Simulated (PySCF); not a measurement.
# C3H5ClO2S: vibronic structure

What do calculations give for the vibronic structure of C3H5ClO2S (`C=C(C)S(=O)(=O)Cl`)?

Computed with PySCF 2.14.0 and routines of our own; the level stands in each step. Atoms count from 0.

## Step 1: The system as given

12 atoms, charge 0, multiplicity 1; geometry from: GFN2-xTB.

## Step 2: Vibronic structure: TDA B3LYP/def2-SVP

What the job is given:

```
{"job": {"kind": "vib", "xc": "B3LYP", "basis": "def2-SVP", "tda": true}, "charge": 0, "multiplicity": 1}
C      0.440026     1.577404    -0.159352
C     -0.074652     0.371799    -0.079644
C     -1.448606    -0.116445     0.133532
S      1.081508    -0.989689    -0.238340
O      2.402919    -0.537708    -0.529636
O      0.520015    -2.042444    -1.021752
Cl     1.110206    -1.659625     1.692461
H      1.497912     1.697085    -0.317340
H     -0.157797     2.470676    -0.076693
H     -1.670007    -0.881713    -0.609060
H     -2.174601     0.690119     0.062455
H     -1.525725    -0.580143     1.117342
```

With the program's defaults for keys left out, this is: TDA B3LYP/def2-SVP vertical-gradient vibronic structure (displaced harmonic oscillators, Condon), gas phase.

On the command line:

```sh
$ OMP_NUM_THREADS=1 python excited_run.py task.json out
```

This one command runs all jobs of the session in turn.

Log:

```text
final grid: 50896 points
cycle   1  E = -1125.3245200502  dE =  1.707e+00  |g| = 1.234e+00  |ddm| = 4.072e+00
cycle   2  E = -1124.2061360811  dE =  1.118e+00  |g| = 2.699e+00  |ddm| = 3.812e+00
cycle   3  E = -1125.6078954966  dE = -1.402e+00  |g| = 2.361e-01  |ddm| = 2.931e+00
cycle   4  E = -1125.6197675547  dE = -1.187e-02  |g| = 1.231e-01  |ddm| = 4.454e-01
cycle   5  E = -1125.6233739832  dE = -3.606e-03  |g| = 3.325e-02  |ddm| = 1.409e-01
cycle   6  E = -1125.6236226320  dE = -2.486e-04  |g| = 1.122e-02  |ddm| = 3.996e-02
cycle   7  E = -1125.6236525780  dE = -2.995e-05  |g| = 3.137e-03  |ddm| = 1.379e-02
cycle   8  E = -1125.6236544439  dE = -1.866e-06  |g| = 1.433e-03  |ddm| = 4.373e-03
cycle   9  E = -1125.6236548476  dE = -4.037e-07  |g| = 2.954e-04  |ddm| = 1.587e-03
cycle  10  E = -1125.6236548660  dE = -1.838e-08  |g| = 9.558e-05  |ddm| = 4.447e-04
cycle  11  E = -1125.6236548685  dE = -2.473e-09  |g| = 2.332e-05  |ddm| = 1.587e-04
cycle  12  E = -1125.6236548686  dE = -1.442e-10  |g| = 6.415e-06  |ddm| = 3.781e-05
converged SCF energy = -1125.6236548686

Singlet excitations (eV, f): 5.626 (0.0036)  6.021 (0.0369)  6.184 (0.0115)  6.261 (0.0154)  6.575 (0.0060)  6.724 (0.0005)

State S1  5.6256 eV  f = 0.00363  H->L 0.47, H-1->L 0.45
  relaxed dipole 1.727 D, largest gradient of the excitation energy 0.1104 Eh/bohr
  mode    cm-1        S   lambda/meV  Raman
    8    357.6   10.7951     478.6   1.000
    9    418.4    7.7357     401.3   0.981
   12    643.9    2.9687     237.0   0.891
    7    319.4    4.2652     168.9   0.315
   18   1122.5    0.8604     119.7   0.785
   19   1178.8    0.6949     101.6   0.699
    1     52.2   12.6472      81.9   0.025
    3    128.8    3.5643      56.9   0.043
   10    452.5    0.6052      34.0   0.090
   13    693.5    0.3624      31.2   0.126
    5    261.4    0.9605      31.1   0.048
   16    995.8    0.1780      22.0   0.128
  reorganisation energy 1.8302 eV, total S 46.938, 0-0 3.7954 eV

State S2  6.0208 eV  f = 0.03689  H->L 0.35, H-1->L 0.33, H-4->L 0.09
  relaxed dipole 5.188 D, largest gradient of the excitation energy 0.1111 Eh/bohr
  mode    cm-1        S   lambda/meV  Raman
    7    319.4   16.9978     673.1   1.000
    8    357.6   11.5873     513.8   0.855
    9    418.4    6.9937     362.8   0.706
   11    517.0    3.0829     197.6   0.475
    1     52.2   24.7688     160.4   0.039
   13    693.5    1.1741     101.0   0.326
    3    128.8    4.0449      64.6   0.039
   25   1745.6    0.2230      48.3   0.392
   19   1178.8    0.2551      37.3   0.204
   18   1122.5    0.1651      23.0   0.120
   12    643.9    0.2205      17.6   0.053
    5    261.4    0.5290      17.1   0.021
  reorganisation energy 2.2376 eV, total S 70.443, 0-0 3.7832 eV

State S4  6.2613 eV  f = 0.01544  H-3->L 0.46, H-2->L 0.35
  relaxed dipole 2.328 D, largest gradient of the excitation energy 0.0921 Eh/bohr
  mode    cm-1        S   lambda/meV  Raman
    9    418.4    6.8858     357.2   1.000
    8    357.6    4.8051     213.1   0.510
    1     52.2   27.2049     176.2   0.062
    7    319.4    2.5059      99.2   0.212
   18   1122.5    0.7087      98.6   0.741
   20   1283.5    0.2380      37.9   0.325
    3    128.8    2.2004      35.1   0.030
   11    517.0    0.4584      29.4   0.102
   25   1745.6    0.1104      23.9   0.279
   12    643.9    0.2735      21.8   0.094
   16    995.8    0.1415      17.5   0.116
    2    124.6    1.1058      17.1   0.014
  reorganisation energy 1.1832 eV, total S 47.478, 0-0 5.0781 eV

State T1  4.3184 eV  f = 0.00000  H->L 0.39, H-1->L 0.39
  relaxed dipole 4.590 D, largest gradient of the excitation energy 0.1834 Eh/bohr
  mode    cm-1        S   lambda/meV  Raman
   25   1745.6    2.7758     600.8   1.000
    1     52.2   22.7713     147.5   0.007
    8    357.6    1.8094      80.2   0.027
   19   1178.8    0.3548      51.9   0.058
   16    995.8    0.3858      47.6   0.045
    2    124.6    2.3090      35.7   0.004
   12    643.9    0.3031      24.2   0.015
   10    452.5    0.3893      21.8   0.009
   13    693.5    0.2047      17.6   0.012
    6    304.7    0.3520      13.3   0.004
    5    261.4    0.3520      11.4   0.003
    9    418.4    0.1663       8.6   0.003
  reorganisation energy 1.0969 eV, total S 32.635, 0-0 3.2214 eV
```

Wall time 22 s (1 thread of Arm Neoverse V1, shared host); peak memory 0.72 GiB.

## Step 3: Vibronic structure: TDA B3LYP/6-31G**

The job, as its differences from that of step 2:

```diff
@@ -1,2 +1,2 @@
-{"job": {"kind": "vib", "xc": "B3LYP", "basis": "def2-SVP", "tda": true}, "charge": 0, "multiplicity": 1}
+{"job": {"kind": "vib", "xc": "B3LYP", "basis": "6-31G**", "tda": true, "temperature": 600, "fwhm_ev": 0.15}, "charge": 0, "multiplicity": 1}
 C      0.440026     1.577404    -0.159352
```

Level: TDA B3LYP/6-31G** vertical-gradient vibronic structure (displaced harmonic oscillators, Condon), gas phase.

Log:

```text
final grid: 50896 points
cycle   1  E = -1125.7782439865  dE =  1.738e+00  |g| = 1.204e+00  |ddm| = 3.744e+00
cycle   2  E = -1124.7835609300  dE =  9.947e-01  |g| = 2.561e+00  |ddm| = 3.400e+00
cycle   3  E = -1126.0487067128  dE = -1.265e+00  |g| = 2.365e-01  |ddm| = 2.591e+00
cycle   4  E = -1126.0617938988  dE = -1.309e-02  |g| = 1.107e-01  |ddm| = 4.191e-01
cycle   5  E = -1126.0647736037  dE = -2.980e-03  |g| = 3.141e-02  |ddm| = 1.303e-01
cycle   6  E = -1126.0649984655  dE = -2.249e-04  |g| = 1.078e-02  |ddm| = 3.574e-02
cycle   7  E = -1126.0650251020  dE = -2.664e-05  |g| = 3.111e-03  |ddm| = 1.251e-02
cycle   8  E = -1126.0650269140  dE = -1.812e-06  |g| = 1.294e-03  |ddm| = 3.982e-03
cycle   9  E = -1126.0650272581  dE = -3.441e-07  |g| = 2.808e-04  |ddm| = 1.483e-03
cycle  10  E = -1126.0650272761  dE = -1.802e-08  |g| = 8.043e-05  |ddm| = 4.192e-04
cycle  11  E = -1126.0650272780  dE = -1.826e-09  |g| = 2.389e-05  |ddm| = 1.429e-04
cycle  12  E = -1126.0650272781  dE = -1.626e-10  |g| = 6.342e-06  |ddm| = 3.615e-05
converged SCF energy = -1126.0650272781

Singlet excitations (eV, f): 5.629 (0.0035)  5.882 (0.0337)  6.217 (0.0098)  6.317 (0.0289)  6.530 (0.0028)  6.801 (0.0004)

State S1  5.6291 eV  f = 0.00354  H-1->L 0.89
  relaxed dipole 2.318 D, largest gradient of the excitation energy 0.0970 Eh/bohr
  mode    cm-1        S   lambda/meV  Raman
    8    357.6   11.1057     492.4   1.000
    7    319.4    9.6352     381.5   0.692
    9    418.4    7.2294     375.0   0.891
   18   1122.5    1.0760     149.8   0.955
   12    643.9    1.7148     136.9   0.501
   19   1178.8    0.6762      98.8   0.662
    3    128.8    4.9731      79.4   0.058
    1     52.2    6.0614      39.3   0.012
   13    693.5    0.4213      36.2   0.143
   10    452.5    0.4712      26.4   0.068
    5    261.4    0.6836      22.2   0.033
   16    995.8    0.0791       9.8   0.055
  reorganisation energy 1.8756 eV, total S 44.634, 0-0 3.7535 eV

State S2  5.8818 eV  f = 0.03366  H->L 0.74, H->L+1 0.17
  relaxed dipole 7.508 D, largest gradient of the excitation energy 0.1123 Eh/bohr
  mode    cm-1        S   lambda/meV  Raman
    7    319.4   28.3518    1122.7   1.000
    8    357.6    9.4844     420.5   0.419
    9    418.4    3.2286     167.5   0.195
   11    517.0    1.5746     100.9   0.146
   13    693.5    1.1627     100.0   0.193
    3    128.8    4.1400      66.1   0.024
   25   1745.6    0.2991      64.7   0.315
    1     52.2    8.4244      54.6   0.008
   19   1178.8    0.1886      27.6   0.091
   10    452.5    0.4019      22.6   0.028
   18   1122.5    0.1191      16.6   0.052
   12    643.9    0.1906      15.2   0.027
  reorganisation energy 2.1948 eV, total S 57.761, 0-0 3.6871 eV

State S4  6.3174 eV  f = 0.02886  H-2->L 0.50, H-3->L 0.29
  relaxed dipole 3.169 D, largest gradient of the excitation energy 0.0719 Eh/bohr
  mode    cm-1        S   lambda/meV  Raman
    9    418.4    5.4870     284.6   0.840
    8    357.6    5.4527     241.8   0.610
    7    319.4    3.5605     141.0   0.317
   18   1122.5    0.9078     126.3   1.000
    1     52.2   16.5362     107.1   0.039
    3    128.8    3.7305      59.6   0.054
   20   1283.5    0.2310      36.8   0.333
    5    261.4    0.6422      20.8   0.038
   13    693.5    0.2383      20.5   0.100
   16    995.8    0.1183      14.6   0.103
   10    452.5    0.2143      12.0   0.038
   25   1745.6    0.0494      10.7   0.132
  reorganisation energy 1.1223 eV, total S 38.202, 0-0 5.1951 eV

State T1  4.3147 eV  f = 0.00000  H->L 0.71, H->L+1 0.21
  relaxed dipole 5.011 D, largest gradient of the excitation energy 0.1826 Eh/bohr
  mode    cm-1        S   lambda/meV  Raman
   25   1745.6    2.7329     591.5   1.000
    1     52.2   21.8777     141.7   0.007
    8    357.6    2.0438      90.6   0.031
   19   1178.8    0.3772      55.1   0.063
   16    995.8    0.3655      45.1   0.044
    2    124.6    1.9794      30.6   0.004
   10    452.5    0.4636      26.0   0.011
   12    643.9    0.3050      24.3   0.015
   13    693.5    0.2636      22.7   0.015
    6    304.7    0.3403      12.9   0.004
    5    261.4    0.3840      12.4   0.003
    9    418.4    0.2160      11.2   0.005
  reorganisation energy 1.0989 eV, total S 31.736, 0-0 3.2157 eV
```

Wall time 23 s (1 thread of Arm Neoverse V1, shared host); peak memory 0.78 GiB.

## Step 4: What came out

| quantity | value |
| --- | --- |
| S1: vertical, reorganisation, 0-0, total S (step 2, TDA B3LYP/def2-SVP, modes from GFN2-xTB) | 5.63, 1.83, 3.80 eV; 46.9 |
| S2: vertical, reorganisation, 0-0, total S (step 2, TDA B3LYP/def2-SVP, modes from GFN2-xTB) | 6.02, 2.24, 3.78 eV; 70.4 |
| S4: vertical, reorganisation, 0-0, total S (step 2, TDA B3LYP/def2-SVP, modes from GFN2-xTB) | 6.26, 1.18, 5.08 eV; 47.5 |
| S1: vertical, reorganisation, 0-0, total S (step 3, TDA B3LYP/6-31G**, modes from GFN2-xTB) | 5.63, 1.88, 3.75 eV; 44.6 |
| S2: vertical, reorganisation, 0-0, total S (step 3, TDA B3LYP/6-31G**, modes from GFN2-xTB) | 5.88, 2.19, 3.69 eV; 57.8 |
| S4: vertical, reorganisation, 0-0, total S (step 3, TDA B3LYP/6-31G**, modes from GFN2-xTB) | 6.32, 1.12, 5.20 eV; 38.2 |

In steps 2, 3 the harmonic model is doubtful. Where the total S runs above about 15, the geometry moves far on excitation and the harmonic model is stretched, so its 0-0 value is in doubt. The vibronic model keeps the ground-state modes (from xTB) and shifts them along the gradient alone, so it can miss much of the relaxation that a full optimisation finds.
